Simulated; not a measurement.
# Li2H3: the cost of one run

Computed with an electronic-structure code (DFT PBE, scalar-relativistic, plane waves, PAW, unless a step's input says otherwise).

1 further run of the same task is left out (it didn't finish).

## Step 1: The starting structure

The structure is cubic, space group Pn-3m (No. 224). The conventional cell has a = 4.601 Å, b = 4.601 Å, c = 4.601 Å, α = 90.00°, β = 90.00°, γ = 90.00°. Li (site symmetry -3m) has 6 H at 1.99 Å as nearest neighbours. H (site symmetry -42m) is surrounded by 4 Li at 1.99 Å.

Coordinates:

```
Li H
1.0
     4.60088    0.00000    0.00000
     0.00000    4.60088    0.00000
     0.00000    0.00000    4.60088
Li H
4 6
Direct
  0.25000 0.25000 0.25000
  0.25000 0.75000 0.75000
  0.75000 0.75000 0.25000
  0.75000 0.25000 0.75000
  0.00000 0.50000 0.50000
  0.00000 0.50000 0.00000
  0.50000 0.00000 0.50000
  0.00000 0.00000 0.50000
  0.50000 0.00000 0.00000
  0.50000 0.50000 0.00000
```

This is candidate A: Mg3P2 type (Pn-3m, No. 224).

(A quick probe on a coarse mesh, which set the mesh and smearing, is not shown.)

## Step 3: The relaxation (candidate A)

The input, input.yaml:

```yaml
crystal:
  lattice:
    - [4.6008819031, 0.0, 0.0]
    - [0.0, 4.6008819031, 0.0]
    - [0.0, 0.0, 4.6008819031]
  atoms:
    - { symbol: Li, position: [0.25, 0.25, 0.25] }
    - { symbol: Li, position: [0.25, 0.75, 0.75] }
    - { symbol: Li, position: [0.75, 0.75, 0.25] }
    - { symbol: Li, position: [0.75, 0.25, 0.75] }
    - { symbol: H, position: [0.0, 0.5, 0.5] }
    - { symbol: H, position: [0.0, 0.5, 0.0] }
    - { symbol: H, position: [0.5, 0.0, 0.5] }
    - { symbol: H, position: [0.0, 0.0, 0.5] }
    - { symbol: H, position: [0.5, 0.0, 0.0] }
    - { symbol: H, position: [0.5, 0.5, 0.0] }
basis:
  ecutwfc: 420
kpoints:
  mp_grid: { grid: [8, 8, 8] }
hamiltonian:
  xc: pbe
scf:
  occupations: { method: gaussian, width: 0.1 }
output:
  forces: true
  stress: true
  eigenvalues: true
  write_density: true
  write_potential: true
  elf: true
  volumetric_format: npy
relax:
  adjacent_minimum: "off"
  f_tol: 0.01
  max_steps: 80
  cell: { stress_tol: 0.05 }
```

On the command line:

```bash
dft run input.yaml --threads 1 --pin off --max-ram 2560MiB --backend cpu --events-out ev --progress --plain --runs-dir out
```

What time and memory should one allow on 1 thread of Arm Neoverse V1, shared host?

About 25 s, with a peak of 0.36 GiB.
